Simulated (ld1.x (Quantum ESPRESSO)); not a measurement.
**Pseudopotential generation for Cm: TM, PBEsol**

Do these settings give a usable potential? It is generated, then checked for transferability, scattering, ghosts and hardness.

The numbers are computed with ld1.x (Quantum ESPRESSO) 7.5 (PBEsol, scalar-relativistic, spin-unpolarised reference atom).

**1. The design**

The settings as typed:

| Quantity | Value |
| --- | --- |
| element | curium (Cm, Z = 96) |
| type | norm-conserving Troullier–Martins (Kleinman–Bylander form) |
| frozen core | [Rn] |
| valence charge | 10 |
| reference configuration | 5f7 6d1 7s2 7p0 |
| partial waves | 7p (bound, empty): rc 3.25 bohr; 6d (bound): rc 3.25 bohr; 5f (bound): rc 1.65 bohr; 7s (bound): rc 3.18 bohr |
| local potential | the s channel |
| core correction | Bessel-smoothed model core inside 1.20 bohr |

The nodes and maxima of the atom's own shells, from an earlier all-electron run, set the scale for the radii.

All-electron outer shells of the reference configuration (PBEsol, scalar-relativistic, ld1.x):

| shell | level (eV) | outermost node (bohr) | outermost maximum (bohr) |
| --- | --- | --- | --- |
| 6s | -56.11 | 0.72 | 1.23 |
| 6p | -25.98 | 0.82 | 1.49 |
| 5f | -6.81 | 0.40 | 0.91 |
| 7s | -4.56 | 1.60 | 3.23 |
| 6d | -2.03 | 0.98 | 2.25 |
| 7p | -1.08 | 2.06 | 4.76 |

**2. Generating the potential**

Cm.in

```
 &input
   title='Cm', zed=96., rel=1, dft='PBESOL', iswitch=3,
   config='[Rn] 5f7 6d1 7s2 7p0',
   nld=4, rlderiv=3.55, eminld=-3.0, emaxld=5.0, deld=0.02
 /
 &inputp
   pseudotype=2, tm=.true., lloc=0,
   nlcc=.true., new_core_ps=.true., rcore=1.20,
   file_pseudopw='Cm.UPF', file_wfcaegen='ae.wfc', file_wfcncgen='nc.wfc', file_beta='beta', file_chi='chi'
 /
4
7P  2  1   0.00   0.00  3.25  3.25  0.0
6D  3  2   1.00   0.00  3.25  3.25  0.0
5F  4  3   7.00   0.00  1.65  1.65  0.0
7S  1  0   2.00   0.00  3.18  3.18  0.0
 &test
   configts(1)='5f7 6d1 7s2 7p0'
 /
```

On the command line:

```
ld1.x < Cm.in > Cm.out
```

What the program wrote to Cm.out (without the banner and most projector matrices):

```text
     Program LD1 v.7.5
     --------------------------- All-electron run ----------------------------

     Cm
     scalar relativistic calculation

     atomic number is 96.00
     dft =PBESOL   lsd =0 sic =0 latt =0  beta=0.20 tr2=1.0E-14
     Exchange-correlation= PBESOL
                           (   1   4  10   8   0   0   0)
     mesh =1295 r(mesh) = 100.54967 a.u. xmin = -7.00 dx = 0.01250
     1 Ry =  13.60569312 eV, c = 137.03599908

     n l     nl                  e(Ry)          e(Ha)          e(eV)
     1 0     1S 1( 2.00)     -9477.2735     -4738.6367   -128944.8743
     2 0     2S 1( 2.00)     -1801.6485      -900.8243    -24512.6771
     2 1     2P 1( 6.00)     -1471.5662      -735.7831    -20021.6783
     3 0     3S 1( 2.00)      -461.2860      -230.6430     -6276.1163
     3 1     3P 1( 6.00)      -370.6799      -185.3400     -5043.3570
     4 0     4S 1( 2.00)      -120.6383       -60.3191     -1641.3671
     4 1     4P 1( 6.00)       -91.1219       -45.5609     -1239.7766
     3 2     3D 1(10.00)      -297.6496      -148.8248     -4049.7289
     5 0     5S 1( 2.00)       -27.5107       -13.7554      -374.3027
     5 1     5P 1( 6.00)       -18.1828        -9.0914      -247.3902
     4 2     4D 1(10.00)       -63.3572       -31.6786      -862.0183
     6 0     6S 1( 2.00)        -4.1240        -2.0620       -56.1099
     5 2     5D 1(10.00)        -8.8917        -4.4459      -120.9781
     4 3     4F 1(14.00)       -34.5700       -17.2850      -470.3491
     6 1     6P 1( 6.00)        -1.9092        -0.9546       -25.9759
     5 3     5F 1( 7.00)        -0.5004        -0.2502        -6.8079
     6 2     6D 1( 1.00)        -0.1493        -0.0747        -2.0316
     7 0     7S 1( 2.00)        -0.3350        -0.1675        -4.5577
     7 1     7P 1( 0.00)        -0.0795        -0.0398        -1.0823

     final scf error:  4.9E-15 reached in  29 iterations

     Etot =  -62436.475993 Ry,  -31218.237997 Ha, -849491.532048 eV

     Ekin =   75004.784874 Ry,   37502.392437 Ha, 1020492.085748 eV
     Encl = -159498.753441 Ry,  -79749.376721 Ha,-2170091.092825 eV
     Eh   =   23062.797277 Ry,   11531.398639 Ha,  313785.342313 eV
     Exc  =   -1005.304703 Ry,    -502.652352 Ha,  -13677.867284 eV

     normalization and overlap integrals

     s(1S/1S) =  1.000000  <r> =   0.0128  <r2> =    0.0002  r(max) =   0.0075
     s(2S/2S) =  1.000000  <r> =   0.0536  <r2> =    0.0034  r(max) =   0.0450
     s(2P/2P) =  1.000000  <r> =   0.0507  <r2> =    0.0031  r(max) =   0.0392
     s(3S/3S) =  1.000000  <r> =   0.1386  <r2> =    0.0220  r(max) =   0.1285
     s(3P/3P) =  1.000000  <r> =   0.1439  <r2> =    0.0241  r(max) =   0.1318
     s(4S/4S) =  1.000000  <r> =   0.2987  <r2> =    0.1006  r(max) =   0.2860
     s(4P/4P) =  1.000000  <r> =   0.3239  <r2> =    0.1190  r(max) =   0.3082
     s(3D/3D) =  1.000000  <r> =   0.1312  <r2> =    0.0201  r(max) =   0.1079
     s(5S/5S) =  1.000000  <r> =   0.6126  <r2> =    0.4194  r(max) =   0.5831
     s(5P/5P) =  1.000000  <r> =   0.6923  <r2> =    0.5377  r(max) =   0.6526
     s(4D/4D) =  1.000000  <r> =   0.3352  <r2> =    0.1291  r(max) =   0.3082
     s(6S/6S) =  1.000000  <r> =   1.3429  <r2> =    2.0150  r(max) =   1.2345
     s(5D/5D) =  1.000000  <r> =   0.8044  <r2> =    0.7346  r(max) =   0.7303
     s(4F/4F) =  1.000000  <r> =   0.3275  <r2> =    0.1250  r(max) =   0.2653
     s(6P/6P) =  1.000000  <r> =   1.6820  <r2> =    3.1907  r(max) =   1.4891
     s(5F/5F) =  1.000000  <r> =   1.2311  <r2> =    1.8773  r(max) =   0.9145
     s(6D/6D) =  1.000000  <r> =   3.1857  <r2> =   12.4097  r(max) =   2.2494
     s(7S/7S) =  1.000000  <r> =   3.8077  <r2> =   16.4312  r(max) =   3.2322
     s(7P/7P) =  1.000000  <r> =   5.9176  <r2> =   40.5997  r(max) =   4.7619

     ------------------------ End of All-electron run ------------------------

     --------------------- Generating NC pseudopotential ---------------------

      Generating local pot.: lloc=0, matching radius rcloc =   3.1800

      Computing core charge for nlcc:

       r > 1.20 : true rho core
      Core charge pseudized with two Bessel functions
      Integrated core pseudo-charge :  23.14

      Wfc   7P  rcut= 3.273  Using Troullier-Martins method

      Wfc   6D  rcut= 3.273  Using Troullier-Martins method

      Wfc   5F  rcut= 1.666  Using Troullier-Martins method

     ------------------- End of pseudopotential generation -------------------

     [... the all-electron block is printed once more ...]


     Computing logarithmic derivative in   3.54991
     Computing logarithmic derivative in   3.54991
     Computing the partial wave expansion
       no projector for channel:   0
     R is outside the sphere for l=    1 j= 0.00
     R is outside the sphere for l=    2 j= 0.00
     R is outside the sphere for l=    3 j= 0.00

     ---------------------- Testing the pseudopotential ----------------------

     Cm
     scalar relativistic calculation

     atomic number is 96.00   valence charge is 10.00
     dft =PBESOL   lsd =0 sic =0 latt =0  beta=0.20 tr2=1.0E-14
     mesh =1295 r(mesh) = 100.54967 xmin = -7.00 dx = 0.01250

     n l     nl             e AE (Ry)        e PS (Ry)    De AE-PS (Ry)
     4 3     5F   1( 7.00)       -0.50037       -0.50037       -0.00000
     3 2     6D   1( 1.00)       -0.14932       -0.14932        0.00000
     1 0     7S   1( 2.00)       -0.33498       -0.33498        0.00000
     2 1     7P   1( 0.00)       -0.07955       -0.07955       -0.00000

     eps = 1.1E-15  iter =  9

     Etot =  -62436.475993 Ry,  -31218.237997 Ha, -849491.532048 eV
     Etotps =   -98.606749 Ry,     -49.303375 Ha,   -1341.613170 eV

     Ekin =     102.151579 Ry,      51.075790 Ha,    1389.843039 eV
     Encl =     -76.531460 Ry,     -38.265730 Ha,   -1041.263565 eV
     Ehrt =      51.449816 Ry,      25.724908 Ha,     700.010402 eV
     Ecxc =     -60.184753 Ry,     -30.092376 Ha,    -818.855274 eV
     (Ecc =     -43.810005 Ry,     -21.905003 Ha,    -596.065490 eV)
     Epseu=    -115.491931 Ry,     -57.745966 Ha,   -1571.347772 eV

     ---------------------- End of pseudopotential test ----------------------
```

It took 2.5 s on 1 thread of Neoverse-V1, shared host. This counts the later configuration tests of the new file too.

Partial waves on a coarse radial grid (AE all-electron, PS pseudo):

| r (bohr) | 6d AE | 6d PS |
| --- | --- | --- |
| 0.163 | 0.0442 | 0.0013 |
| 0.325 | 0.1041 | 0.0101 |
| 0.488 | -0.1642 | 0.0325 |
| 0.650 | -0.2561 | 0.0718 |
| 0.813 | -0.1669 | 0.1286 |
| 0.975 | -0.0040 | 0.1990 |
| 1.138 | 0.1644 | 0.2781 |
| 1.300 | 0.3064 | 0.3576 |
| 1.463 | 0.4161 | 0.4315 |
| 1.625 | 0.4939 | 0.4933 |
| 1.788 | 0.5456 | 0.5406 |
| 1.950 | 0.5763 | 0.5719 |
| 2.113 | 0.5913 | 0.5889 |
| 2.275 | 0.5946 | 0.5938 |
| 2.438 | 0.5896 | 0.5895 |
| 2.600 | 0.5788 | 0.5789 |
| 2.763 | 0.5640 | 0.5640 |
| 2.925 | 0.5466 | 0.5466 |
| 3.088 | 0.5273 | 0.5273 |
| 3.250 | 0.5072 | 0.5072 |
| 3.413 | 0.4863 | 0.4863 |
| 3.575 | 0.4653 | 0.4653 |
| 3.738 | 0.4442 | 0.4442 |
| 3.900 | 0.4233 | 0.4233 |
| 4.063 | 0.4026 | 0.4026 |
| 4.225 | 0.3824 | 0.3824 |

[end of part 1 of 2]
